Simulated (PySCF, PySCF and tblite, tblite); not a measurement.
**C₇H₁₂O: a path driven as ring inversion, and NMR exchange**

How fast is ring inversion in C₇H₁₂O (`O=C1CCCCCC1`), and when do the exchanging lines merge?

Programs: PySCF 2.14.0 with density-fitted response routines of our own, and tblite 0.8.0. All values are computed, except where a source is named. Atoms count from 0 throughout.

## 1. The starting structure

20 atoms, charge 0, multiplicity 1; geometry from: force field or distance geometry start.

Bonds of the start (Å): C1–C2 1.51, C1–C7 1.51, C2–C3 1.52, C2–H8 1.09, C2–H9 1.10, C3–C4 1.52, C3–H10 1.10, C3–H11 1.11, C4–C5 1.52, C4–H12 1.10, C4–H13 1.11, C5–C6 1.53, C5–H14 1.10, C5–H15 1.09, C6–C7 1.53, C6–H16 1.10, C6–H17 1.09, C7–H18 1.09, C7–H19 1.10, O0–C1 1.24.

## 2. GFN2-xTB relaxation, start minimum

Job settings and geometry (Å):

```
{"job": {"xc": "GFN2-xTB", "basis": "xTB", "kind": "relax"}, "charge": 0, "multiplicity": 1}
O      2.699900     1.396300    -0.160000
C      1.592600     0.835000    -0.108000
C      1.415900    -0.521300    -0.752900
C      0.522400    -1.470400     0.021000
C     -0.966400    -1.286400    -0.245700
C     -1.583500    -0.038300     0.373500
C     -0.910900     1.279200    -0.030300
C      0.451500     1.485300     0.638800
H      2.408800    -0.970200    -0.843400
H      1.025500    -0.361300    -1.767900
H      0.781400    -2.501200    -0.276000
H      0.716600    -1.411800     1.107400
H     -1.511400    -2.156000     0.143600
H     -1.135000    -1.273600    -1.339000
H     -1.576700    -0.128600     1.470700
H     -2.636400     0.006500     0.090500
H     -1.569000     2.094400     0.302700
H     -0.837900     1.342800    -1.117900
H      0.654600     2.560500     0.661600
H      0.452800     1.129900     1.677700
```

Command:

```sh
OMP_NUM_THREADS=1 python ens_run.py task.json out
```

This one command runs the whole study; its stages follow in the order run.

Output:

```text
step      E/eV     max force
  0    -685.01741    2.514
  1    -685.03847    2.855
  2    -685.08821    0.313
  3    -685.09374    0.248
  4    -685.10217    0.111
  5    -685.10317    0.093
  6    -685.10548    0.073
  7    -685.10616    0.069
  8    -685.10697    0.057
  9    -685.10744    0.040
 10    -685.10786    0.047
 11    -685.10814    0.040
 12    -685.10837    0.037
 13    -685.10855    0.031
 14    -685.10872    0.028
 15    -685.10888    0.024
 16    -685.10902    0.022
 17    -685.10913    0.026
 18    -685.10923    0.022
 19    -685.10932    0.021
 20    -685.10942    0.019
 21    -685.10950    0.023
 22    -685.10959    0.020
 23    -685.10967    0.021
 24    -685.10972    0.015
 25    -685.10975    0.012
 26    -685.10977    0.009
 27    -685.10978    0.008
 28    -685.10979    0.007
 29    -685.10979    0.009
 30    -685.10980    0.007
 31    -685.10981    0.005
 32    -685.10981    0.005
 33    -685.10982    0.007
 34    -685.10982    0.009
 35    -685.10983    0.007
 36    -685.10984    0.006
 37    -685.10985    0.005
 38    -685.10985    0.007
 39    -685.10986    0.007
 40    -685.10986    0.006
 41    -685.10987    0.005
 42    -685.10987    0.004
 43    -685.10988    0.005
 44    -685.10988    0.005
 45    -685.10989    0.006
 46    -685.10989    0.005
 47    -685.10990    0.005
 48    -685.10990    0.005
 49    -685.10991    0.006
 50    -685.10991    0.005
 51    -685.10992    0.003
```

It took 0.49 s on 1 thread of Intel Xeon Platinum 8175M at 2.50GHz, shared host.

Relaxing gained 0.093 eV and moved the atoms by 0.03 Å on average (rms).

## 3. Relaxed scan, ring torsion 3 driven

Job settings and geometry (Å):

```
{"job": {"xc": "GFN2-xTB", "basis": "xTB", "coordinate": [["t", [3, 4, 5, 6], 1.0]], "kind": "drive"}, "charge": 0, "multiplicity": 1}
O      2.695028     1.398976    -0.160507
C      1.624324     0.843547    -0.099903
C      1.420605    -0.516963    -0.723404
C      0.505922    -1.479629     0.035335
C     -0.979031    -1.283616    -0.261532
C     -1.584601    -0.045401     0.391184
C     -0.922027     1.265303    -0.026774
C      0.453865     1.490881     0.601825
H      2.412567    -0.957851    -0.847738
H      1.019554    -0.349980    -1.727786
H      0.777160    -2.496064    -0.259254
H      0.684867    -1.395599     1.108802
H     -1.525083    -2.159978     0.096536
H     -1.122999    -1.230257    -1.343559
H     -1.527371    -0.144094     1.478060
H     -2.643309    -0.002003     0.123708
H     -1.570075     2.085984     0.289692
H     -0.847231     1.313525    -1.114668
H      0.672099     2.559997     0.657491
H      0.450589     1.113898     1.629193
```

Output:

```text
point  coordinate     E/eV
  0     46.900     -685.07587
  1     34.000     -684.99287
  2     20.900     -684.88504
  3      7.500     -684.78139
  4     -6.200     -684.71038
  5    -20.000     -684.69498
  6    -33.500     -684.73215
  7    -46.900     -684.80019
  8    -60.000     -684.86936
```

Run time: 2.5 s. Hardware: 1 thread of Intel Xeon Platinum 8175M at 2.50GHz, shared host.

The highest point is number 5, 8.8 kcal/mol above the first.

## 4. Relaxed scan, ring torsion 1 driven

Job settings and geometry (Å):

```
{"job": {"xc": "GFN2-xTB", "basis": "xTB", "coordinate": [["t", [1, 2, 3, 4], 1.0]], "kind": "drive"}, "charge": 0, "multiplicity": 1}
O      1.776570     1.475255    -1.381801
C      1.318103     0.769188    -0.517862
C      1.386762    -0.740600    -0.611938
C      0.376963    -1.494190     0.245025
C     -1.066067    -1.217736    -0.175490
C     -1.363862     0.268536    -0.376807
C     -0.842327     1.154374     0.755814
C      0.691494     1.336515     0.738859
H      2.401787    -1.015136    -0.306311
H      1.288013    -1.021868    -1.663022
H      0.571298    -2.565745     0.157702
H      0.510760    -1.230207     1.294414
H     -1.733641    -1.620781     0.589708
H     -1.281379    -1.743741    -1.108203
H     -2.446345     0.394959    -0.454227
H     -0.932345     0.610547    -1.319756
H     -1.161772     0.738961     1.713396
H     -1.307278     2.136068     0.654840
H      0.940067     2.397735     0.784235
H      1.148433     0.845457     1.599098
```

Output:

```text
point  coordinate     E/eV
  0     51.000     -684.99876
  1     38.100     -684.90157
  2     24.700     -684.77375
  3     10.000     -684.79022
  4     -3.800     -684.86748
  5    -17.500     -684.91837
  6    -30.900     -684.97718
  7    -44.100     -685.02184
  8    -57.000     -685.02535
  9    -69.700     -684.96560
 10    -83.800     -685.09941
```

Wall time 4.4 s (1 thread of Intel Xeon Platinum 8175M at 2.50GHz, shared host).

The highest point is number 2, 5.2 kcal/mol above the first.

## 5. Relaxed scan, ring torsion 6 driven

Job settings and geometry (Å):

```
{"job": {"xc": "GFN2-xTB", "basis": "xTB", "coordinate": [["t", [6, 7, 1, 2], 1.0]], "kind": "drive"}, "charge": 0, "multiplicity": 1}
O      2.198131     0.946132    -1.325165
C      1.478074     0.652916    -0.402105
C      1.451448    -0.745893     0.165441
C      0.356735    -1.559116    -0.541120
C     -1.047525    -1.274811    -0.017110
C     -1.484670     0.184487    -0.140012
C     -0.741691     1.122898     0.814553
C      0.556116     1.672421     0.226746
H      1.278406    -0.735175     1.240941
H      2.419416    -1.206994    -0.039692
H      0.402123    -1.351002    -1.612504
H      0.568205    -2.621712    -0.402494
H     -1.107993    -1.575563     1.032197
H     -1.750160    -1.898273    -0.575402
H     -2.553487     0.232881     0.080813
H     -1.345890     0.524407    -1.168214
H     -0.546683     0.601185     1.753409
H     -1.381626     1.975991     1.050546
H      0.337841     2.428763    -0.531008
H      1.134250     2.168420     1.013367
```

Output:

```text
point  coordinate     E/eV
  0    -16.800     -685.11629
  1     -3.400     -685.10885
  2     10.000     -685.10536
  3     23.400     -685.10723
  4     36.700     -685.10877
```

It took 1.7 s on 1 thread of Intel Xeon Platinum 8175M at 2.50GHz, shared host.

The highest point is number 2, 0.3 kcal/mol above the first.

## 6. Nudged elastic band, leg 1

Job settings and geometry (Å):

```
{"job": {"xc": "GFN2-xTB", "basis": "xTB", "kind": "neb"}, "charge": 0, "multiplicity": 1}
O      2.695028     1.398976    -0.160507
C      1.624324     0.843547    -0.099903
C      1.420605    -0.516963    -0.723404
C      0.505922    -1.479629     0.035335
C     -0.979031    -1.283616    -0.261532
C     -1.584601    -0.045401     0.391184
C     -0.922027     1.265303    -0.026774
C      0.453865     1.490881     0.601825
H      2.412567    -0.957851    -0.847738
H      1.019554    -0.349980    -1.727786
H      0.777160    -2.496064    -0.259254
H      0.684867    -1.395599     1.108802
H     -1.525083    -2.159978     0.096536
H     -1.122999    -1.230257    -1.343559
H     -1.527371    -0.144094     1.478060
H     -2.643309    -0.002003     0.123708
H     -1.570075     2.085984     0.289692
H     -0.847231     1.313525    -1.114668
H      0.672099     2.559997     0.657491
H      0.450589     1.113898     1.629193
```

Output:

```text
image   E - E0 / eV
  0       0.0000
  1       0.2013
  2       0.4162
  3       0.2367
  4       0.1687
  5       0.1181
  6       0.0745
```

Run time: 3 s. Hardware: 1 thread of Intel Xeon Platinum 8175M at 2.50GHz, shared host; peak memory 0.2 GiB.

The highest point is number 2, 9.6 kcal/mol above the first.

## 7. Saddle search, leg 1

Job settings and geometry (Å):

```
{"job": {"xc": "GFN2-xTB", "basis": "xTB", "kind": "saddle"}, "charge": 0, "multiplicity": 1}
O      2.677797     1.389913    -0.152808
C      1.608973     0.835062    -0.091648
C      1.287354    -0.405643    -0.889633
C      0.614599    -1.463136    -0.015180
C     -0.909926    -1.338328     0.161582
C     -1.626713     0.021957    -0.017320
C     -0.841182     1.345551     0.029166
C      0.484608     1.324980     0.789125
H      2.220003    -0.793254    -1.304259
H      0.638775    -0.135099    -1.723972
H      0.812526    -2.444601    -0.451423
H      1.102015    -1.456701     0.962429
H     -1.143101    -1.719718     1.157787
H     -1.384805    -2.024866    -0.542289
H     -2.397672     0.063319     0.755138
H     -2.156686     0.004820    -0.971983
H     -1.488253     2.093484     0.492095
H     -0.645985     1.694940    -0.987245
H      0.739316     2.328573     1.135709
H      0.408354     0.678746     1.664731
```

Output:

```text
step      E/eV     max force
  0    -684.69374   0.0261
  1    -684.69400   0.0032
lowest wavenumbers (cm-1): -210.0 57.4 147.8 272.1 303.8 318.9
```

It took 3.5 s on 1 thread of Intel Xeon Platinum 8175M at 2.50GHz, shared host; peak memory 0.2 GiB.

Point group C2; 1 imaginary mode, 210i cm⁻¹, carried by C4, C5, H12, H15. It was not shown to link both ends.

## 8. Saddle search, leg 1

Job settings and geometry (Å):

```
{"job": {"xc": "GFN2-xTB", "basis": "xTB", "kind": "saddle"}, "charge": 0, "multiplicity": 1}
O      2.677417     1.386108    -0.154728
C      1.607581     0.833593    -0.093701
C      1.282803    -0.404248    -0.895428
C      0.614274    -1.466048    -0.022341
C     -0.908375    -1.335873     0.171899
C     -1.624937     0.021821    -0.023393
C     -0.842845     1.347606     0.035237
C      0.485506     1.322545     0.791170
H      2.215519    -0.789093    -1.313274
H      0.630636    -0.131760    -1.726714
H      0.804913    -2.444301    -0.469369
H      1.113707    -1.471279     0.948971
H     -1.128296    -1.692792     1.180551
H     -1.396082    -2.035849    -0.509103
H     -2.411822     0.059051     0.732425
H     -2.134502    -0.000528    -0.989240
H     -1.490689     2.088606     0.508628
H     -0.650122     1.711799    -0.976282
H      0.742620     2.325446     1.138130
H      0.412695     0.675194     1.666563
```

Output:

```text
step      E/eV     max force
  0    -684.69498   0.0933
  1    -684.69394   0.0250
  2    -684.69400   0.0014
lowest wavenumbers (cm-1): -210.6 57.1 147.4 272.0 303.7 318.8
```

Run time: 3.6 s. Hardware: 1 thread of Intel Xeon Platinum 8175M at 2.50GHz, shared host; peak memory 0.2 GiB.

Point group C2; 1 imaginary mode, 211i cm⁻¹, carried by C4, C5, H12, H15. It was not shown to link both ends.

## 9. Nudged elastic band, leg 2

Job settings and geometry (Å):

```
{"job": {"xc": "GFN2-xTB", "basis": "xTB", "kind": "neb"}, "charge": 0, "multiplicity": 1}
O      1.776570     1.475255    -1.381801
C      1.318103     0.769188    -0.517862
C      1.386762    -0.740600    -0.611938
C      0.376963    -1.494190     0.245025
C     -1.066067    -1.217736    -0.175490
C     -1.363862     0.268536    -0.376807
C     -0.842327     1.154374     0.755814
C      0.691494     1.336515     0.738859
H      2.401787    -1.015136    -0.306311
H      1.288013    -1.021868    -1.663022
H      0.571298    -2.565745     0.157702
H      0.510760    -1.230207     1.294414
H     -1.733641    -1.620781     0.589708
H     -1.281379    -1.743741    -1.108203
H     -2.446345     0.394959    -0.454227
H     -0.932345     0.610547    -1.319756
H     -1.161772     0.738961     1.713396
H     -1.307278     2.136068     0.654840
H      0.940067     2.397735     0.784235
H      1.148433     0.845457     1.599098
```

Output:

```text
image   E - E0 / eV
  0       0.0000
  1       0.0320
  2       0.1014
  3       0.1845
  4       0.1788
  5       0.0626
  6       0.0035
```

Run time: 9.6 s. Hardware: 1 thread of Intel Xeon Platinum 8175M at 2.50GHz, shared host; peak memory 0.2 GiB.

The run did not converge, so its numbers are no properties of the molecule.

## 10. Saddle search, leg 2

Job settings and geometry (Å):

```
{"job": {"xc": "GFN2-xTB", "basis": "xTB", "kind": "saddle"}, "charge": 0, "multiplicity": 1}
O      1.435526     1.388431    -1.631901
C      1.206794     0.769553    -0.624915
C      1.505208    -0.703257    -0.481358
C      0.358933    -1.594822     0.035284
C     -1.102523    -1.143865    -0.161629
C     -1.394954     0.340557    -0.368167
C     -0.851722     1.250615     0.730124
C      0.680579     1.406027     0.647877
H      2.354703    -0.789315     0.198818
H      1.832458    -1.060151    -1.463439
H      0.477757    -2.585855    -0.400085
H      0.511273    -1.707937     1.113514
H     -1.669940    -1.488995     0.705904
H     -1.508767    -1.664489    -1.034264
H     -2.481764     0.451071    -0.413946
H     -1.004573     0.668126    -1.332575
H     -1.137733     0.853153     1.705683
H     -1.317700     2.231070     0.623420
H      0.952891     2.461927     0.651826
H      1.153556     0.918156     1.499828
```

Output:

```text
step      E/eV     max force
  0    -684.77375   0.7957
  1    -684.80135   0.3294
  2    -684.80371   0.2066
  3    -684.78977   0.2088
  4    -684.79981   0.6387
  5    -684.80580   0.1319
  6    -684.80530   0.1033
  7    -684.80540   0.1037
  8    -684.80697   0.1111
  9    -684.80935   0.1151
 10    -684.81346   0.1236
 11    -684.81780   0.0690
 12    -684.82414   0.1489
 13    -684.82043   0.0482
 14    -684.82454   0.0514
 15    -684.82925   0.0583
 16    -684.83404   0.0385
 17    -684.84135   0.0771
 18    -684.83715   0.0224
 19    -684.84114   0.0394
 20    -684.84405   0.0449
 21    -684.84590   0.0260
 22    -684.84665   0.0701
 23    -684.84647   0.0103
 24    -684.84671   0.0244
 25    -684.84672   0.0010
lowest wavenumbers (cm-1): -163.2 87.1 195.3 255.6 328.5 341.4
```

Wall time 13 s (1 thread of Intel Xeon Platinum 8175M at 2.50GHz, shared host); peak memory 0.2 GiB.

Point group C1; 1 imaginary mode, 163i cm⁻¹, carried by C3, C2, H11, H10. Steps downhill from it reached both ends.


## 11. Nudged elastic band, leg 3

Job settings and geometry (Å):

```
{"job": {"xc": "GFN2-xTB", "basis": "xTB", "kind": "neb"}, "charge": 0, "multiplicity": 1}
O      1.596922     1.296101    -1.439108
C      1.302609     0.711687    -0.427517
C      1.602733    -0.755593    -0.212630
C      0.361213    -1.619292    -0.473794
C     -0.890197    -1.173181     0.282715
C     -1.460946     0.147752    -0.245183
C     -0.936969     1.399788     0.463097
C      0.578562     1.376105     0.723309
H      1.943928    -0.909430     0.812374
H      2.393896    -1.060852    -0.899800
H      0.144436    -1.608744    -1.544285
H      0.602135    -2.647896    -0.195431
H     -0.679360    -1.094657     1.350566
H     -1.643953    -1.954037     0.157880
H     -2.548716     0.139485    -0.146188
H     -1.235926     0.221399    -1.311425
H     -1.446912     1.521430     1.421169
H     -1.179971     2.265132    -0.155031
H      0.936262     2.401903     0.823628
H      0.787374     0.841238     1.649016
```

Output:

```text
image   E - E0 / eV
  0       0.0000
  1       0.0247
  2       0.0631
  3       0.0660
  4       0.0178
  5      -0.0545
  6      -0.0897
```

It took 4.8 s on 1 thread of Intel Xeon Platinum 8175M at 2.50GHz, shared host; peak memory 0.2 GiB.

The highest point is number 3, 1.5 kcal/mol above the first.

(Part 1 of 3 ends here.)
